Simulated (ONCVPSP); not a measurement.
# Hydrogen: generating and testing an ONCV potential

Do these settings give a usable potential? It is generated, then checked for transferability, scattering, ghosts and hardness.

The numbers are computed with ONCVPSP 4.0.1 (PBEsol, scalar-relativistic, spin-unpolarised reference atom).

### Step 1. The design

Typed settings, in words:

```
element                 : hydrogen (H, Z = 1)
type                    : optimised norm-conserving Vanderbilt (ONCV)
frozen core             : none
valence charge          : 1
reference configuration : 1s1
partial waves           : 1s: rc 0.85 bohr, ncon 5, nbas 8, qcut 7.3 1/bohr, 2 projectors, debl 2.2 Ha; p scattering state at 0.23 Ha: rc 0.90 bohr, ncon 4, nbas 8, qcut 8.9 1/bohr, 2 projectors, debl 2.2 Ha
local potential         : polynomial inside 0.80 bohr (lpopt 5, dvloc0 2 Ha)
core correction         : not asked for
```

The outer shells as boxes (Hund's rule for the drawing; the calculation is spin-unpolarised):

```
1s [↑ ]
```

The nodes and maxima of the atom's own shells, from an earlier all-electron run, set the scale for the radii.

All-electron outer shells of the reference configuration (PBEsol, scalar-relativistic, ld1.x):

| shell | level (eV) | outermost node (bohr) | outermost maximum (bohr) |
| --- | --- | --- | --- |
| 1s | -6.33 | – | 1.05 |

### Step 2. Generating the potential

Contents of H.dat:

```
# ATOM AND REFERENCE CONFIGURATION
# atsym  z   nc   nv     iexc    psfile
  H 1.00    0    1  -116133      upf
#
#   n    l    f
    1    0    1.00
#
# PSEUDOPOTENTIAL AND OPTIMIZATION
# lmax
    1
#
#   l,   rc,      ep,       ncon, nbas, qcut
    0    0.85    0.00    5    8    7.30
    1    0.90    0.23    4    8    8.90
#
# LOCAL POTENTIAL
# lloc, lpopt,  rc(5),   dvloc0
    4    5    0.80    2.00
#
# VANDERBILT-KLEINMAN-BYLANDER PROJECTORs
# l, nproj, debl
    0    2    2.20
    1    2    2.20
#
# MODEL CORE CHARGE
# icmod, fcfact, rcfact
    0    0.00    0.00
#
# LOG DERIVATIVE ANALYSIS
# epsh1, epsh2, depsh
   -2.00    5.00    0.02
#
# OUTPUT GRID
# rlmax, drl
    6.00    0.01
#
# TEST CONFIGURATIONS
# ncnf
    1
# nvcnf
#   n    l    f
    1
    1    0    0.50
#
```

Command:

```bash
oncvpsp.x < H.dat > H.out
```

What the program wrote to H.out (without the consistency checks and plot data):

```text
ONCVPSP  (Optimized Norm-Conservinng Vanderbilt PSeudopotential)
scalar-relativistic version 4.0.1

#   n    l    f        energy (Ha)
    1    0    1.00    -2.3269623E-01

Reference configufation results
  iterations    20
  all-electron total energy (Ha)   -4.49898245D-01

Begin loop to  construct optimized pseudo wave functions
and semi-local pseudopoentials for all angular momenta

   Wellstate for l =  0  n =  3
     eigenvalue =   1.9673
     asymptotic potential =   2.4673
     half-point radius =  3.3626

Calculating optimized projector #   1

 for l=   0

    Fraction of norm inside rc  0.216455
    Optimizing pswf for qcut=   7.31 a_B^-1,  ecut=  26.75 Ha
    Residual kinetic energy error=  5.83D-04 Ha

    Energy error per electron        Cutoff
         Ha          eV             Ha
         0.01000     0.27211        9.99
         0.00100     0.02721       23.31
         0.00010     0.00272       82.45
         0.00001     0.00027      199.22

Calculating optimized projector #   2

 for l=   0

    Fraction of norm inside rc  0.086544
    Optimizing pswf for qcut=   7.31 a_B^-1,  ecut=  26.75 Ha
    Residual kinetic energy error=  6.42D-04 Ha

    Energy error per electron        Cutoff
         Ha          eV             Ha
         0.01000     0.27211       11.15
         0.00100     0.02721       24.15
         0.00010     0.00272       38.00
         0.00001     0.00027       97.11

   Wellstate for l =  1  n =  2
     eigenvalue =   0.2300
     asymptotic potential =   0.7300
     half-point radius =  5.3662

   Wellstate for l =  1  n =  3
     eigenvalue =   2.4300
     asymptotic potential =   2.9300
     half-point radius =  2.5475

Calculating optimized projector #   1

 for l=   1

    Fraction of norm inside rc  0.007610
    Optimizing pswf for qcut=   8.89 a_B^-1,  ecut=  39.47 Ha
    Residual kinetic energy error=  1.83D-07 Ha

    Energy error per electron        Cutoff
         Ha          eV             Ha
         0.01000     0.27211        1.26
         0.00100     0.02721        3.19
         0.00010     0.00272        8.72
         0.00001     0.00027       18.63

Calculating optimized projector #   2

 for l=   1

    Fraction of norm inside rc  0.076745
    Optimizing pswf for qcut=   8.89 a_B^-1,  ecut=  39.47 Ha
    Residual kinetic energy error=  4.30D-06 Ha

    Energy error per electron        Cutoff
         Ha          eV             Ha
         0.01000     0.27211        6.34
         0.00100     0.02721       11.60
         0.00010     0.00272       23.69
         0.00001     0.00027       35.27

Construct Vanderbilt / Kleinmman-Bylander projectors

B matrix Hermiticity error, ll=   0
   1   2   -3.5339E-05

  Orthonormal projector coefficients -5.9335E+00 -2.5257E+00

B matrix Hermiticity error, ll=   1
   1   2    5.9904E-06

  Orthonormal projector coefficients -2.4561E+00 -7.6977E-01

Pseudoatom total energy   -0.449836

Diagnostic tests using Vanderbilt-Kleinman-Bylander pseudopotentials
  1 or more projectors used as specified by nproj input data

   l    rcore       rmatch      e in        delta e   norm test  slope test

   0   0.8532584   0.8791652  -0.2326962  -0.0000028   1.0000079   1.0000000
   0   0.8532584   0.8791652   1.9673038   0.0000029   1.0000759   1.0000759

   1   0.9004558   0.9277956   0.2300000  -0.0000015   1.0000424   1.0000424
   1   0.9004558   0.9277956   2.4300000   0.0000303   1.0000664   1.0000664

 Testing for bound ghosts
   n   l    E NL Schr. Eq   E Basis Diag.   E Cutoff

   1   0       -0.232699       -0.058909    357.67

 Testing for highly-localized positive-energy ghosts
       l    <radius>/rc     E Basis Diag.   E Cutoff

Test configuration 0

   n   l     f        eae           eps        diff
   1   0  1.0000   -0.23269623   -0.23269907   -2.84D-06

    Total energies and differences
      AE_ref= -4.49898245D-01  AE_tst= -4.49898245D-01  dif=  0.00D+00
      PS_ref= -4.49836258D-01  PS_tst= -4.49836258D-01  dif=  1.11D-15
      PSP excitation error= -1.11D-15

Test configuration 1

   n   l     f        eae           eps        diff
   1   0  0.5000   -0.45654404   -0.45649470    4.93D-05

    Total energies and differences
      AE_ref= -4.49898245D-01  AE_tst= -2.78739186D-01  dif=  1.71D-01
      PS_ref= -4.49836258D-01  PS_tst= -2.78685750D-01  dif=  1.71D-01
      PSP excitation error=  8.55D-06
```

Run time: 1.8 s. Hardware: 1 thread of AMD EPYC 9R45, shared host.

Partial waves on a coarse radial grid (AE all-electron, PS pseudo):

| r (bohr) | 1s AE | 1s PS |
| --- | --- | --- |
| 0.045 | 0.0809 | 0.0698 |
| 0.090 | 0.1546 | 0.1381 |
| 0.135 | 0.2217 | 0.2037 |
| 0.180 | 0.2824 | 0.2660 |
| 0.225 | 0.3374 | 0.3248 |
| 0.270 | 0.3870 | 0.3797 |
| 0.315 | 0.4316 | 0.4301 |
| 0.360 | 0.4715 | 0.4751 |
| 0.405 | 0.5072 | 0.5140 |
| 0.450 | 0.5388 | 0.5467 |
| 0.495 | 0.5668 | 0.5738 |
| 0.540 | 0.5913 | 0.5963 |
| 0.585 | 0.6127 | 0.6156 |
| 0.630 | 0.6312 | 0.6325 |
| 0.675 | 0.6470 | 0.6474 |
| 0.720 | 0.6604 | 0.6605 |
| 0.765 | 0.6715 | 0.6715 |
| 0.810 | 0.6805 | 0.6805 |
| 0.855 | 0.6876 | 0.6876 |
| 0.900 | 0.6929 | 0.6929 |
| 0.945 | 0.6967 | 0.6967 |
| 0.990 | 0.6989 | 0.6989 |
| 1.035 | 0.6999 | 0.6999 |
| 1.080 | 0.6995 | 0.6995 |
| 1.125 | 0.6981 | 0.6981 |
| 1.170 | 0.6956 | 0.6956 |

### Step 3. The configuration tests of the same run

Energies count from the reference configuration 1s1; the error is all-electron less pseudo.

| valence configuration | charge | ΔE all-electron (eV) | error AE − PS (meV) |
| --- | --- | --- | --- |
| 1s0.5 | +0.5 | 4.657 | +0.2 |

### Step 4. Logarithmic derivatives

Taken from the files of the generation run. The phase is arctan(r·R′/R) of the radial function R, unwrapped, with energies in Ha. A pole is an energy at which the radial function vanishes at the test radius. The pseudo phase is shifted by a multiple of π to meet the all-electron one at the reference energy. Levels narrower than the energy grid can be missing from the poles. The last column is the largest difference on the grid between −0.5 and +0.5 Ha.

| channel | radius (bohr) | reference (Ha) | poles AE | poles PS | window around the reference with phases within 0.05 rad (Ha) | largest difference near zero (rad) |
| --- | --- | --- | --- | --- | --- | --- |
| s | 0.86 | -0.23 | 3.96 | 3.96 | the whole range | 0.000 |
| p | 0.91 | 0.23 | none | none | the whole range | 0.000 |

Phases (rad) along the scan:

```
E (Ha)    s AE    s PS    p AE    p PS
 -1.98   0.249   0.249   0.913   0.913
 -1.62   0.069   0.069   0.869   0.869
 -1.26  -0.132  -0.132   0.816   0.816
 -0.90  -0.341  -0.341   0.755   0.755
 -0.54  -0.542  -0.542   0.683   0.683
 -0.18  -0.721  -0.721   0.599   0.599
  0.18  -0.875  -0.875   0.499   0.499
  0.54  -1.002  -1.002   0.382   0.382
  0.90  -1.108  -1.108   0.246   0.246
  1.26  -1.196  -1.196   0.093   0.093
  1.62  -1.269  -1.269  -0.072  -0.072
  1.98  -1.332  -1.332  -0.243  -0.243
  2.34  -1.386  -1.386  -0.409  -0.409
  2.70  -1.434  -1.434  -0.563  -0.563
  3.06  -1.477  -1.477  -0.700  -0.700
  3.42  -1.517  -1.517  -0.818  -0.818
  3.78  -1.553  -1.553  -0.920  -0.920
  4.14  -1.588  -1.588  -1.006  -1.006
  4.50  -1.621  -1.621  -1.079  -1.079
  4.86  -1.654  -1.654  -1.142  -1.142
```

### Step 5. Plane-wave cutoff and ghosts

From the same output: the cutoffs (Ha) at which the residual kinetic energy of the hardest occupied pseudo-wave falls to 1 and 0.1 mHa per electron are 23 Ha and 82 Ha.

The program's own ghost test: no bound ghost flagged; no localised positive-energy state flagged.

Cutoff (Ha) at which the first wave of each channel reaches a given error (Ha per electron):

```csv
error,s,p
1.0e-02,10.0,1.3
3.2e-03,16.2,1.9
1.0e-03,23.3,3.2
3.2e-04,31.6,5.5
1.0e-04,82.5,8.7
3.2e-05,171.5,13.1
1.0e-05,199.2,18.6
```

### Step 6. Summary of results

| quantity | value |
| --- | --- |
| cutoffs for 1 and 0.1 mHa per electron, occupied waves | 23 Ha and 82 Ha |
| bound ghosts | none found |
| GHOST(+) flags | none at low energy |
| largest test error (AE − PS) | +0.2 meV, for 1s0.5 |
| largest phase difference near zero energy, channels read | 0.000 rad |

**Reading.** The worst unpolarised test, 1s0.5, is off by 0.2 meV on 4.7 eV; by total energies transferability rates as very good. It counts as of middling hardness, with 23 Ha needed at the looser tolerance. The tighter tolerance needs 82 Ha, and converged work needs a cutoff nearer that. No bound ghost shows below the valence levels. Near zero energy the phases of the channels with partial waves agree within 0.001 rad. All of this concerns the isolated atom, not yet a solid.
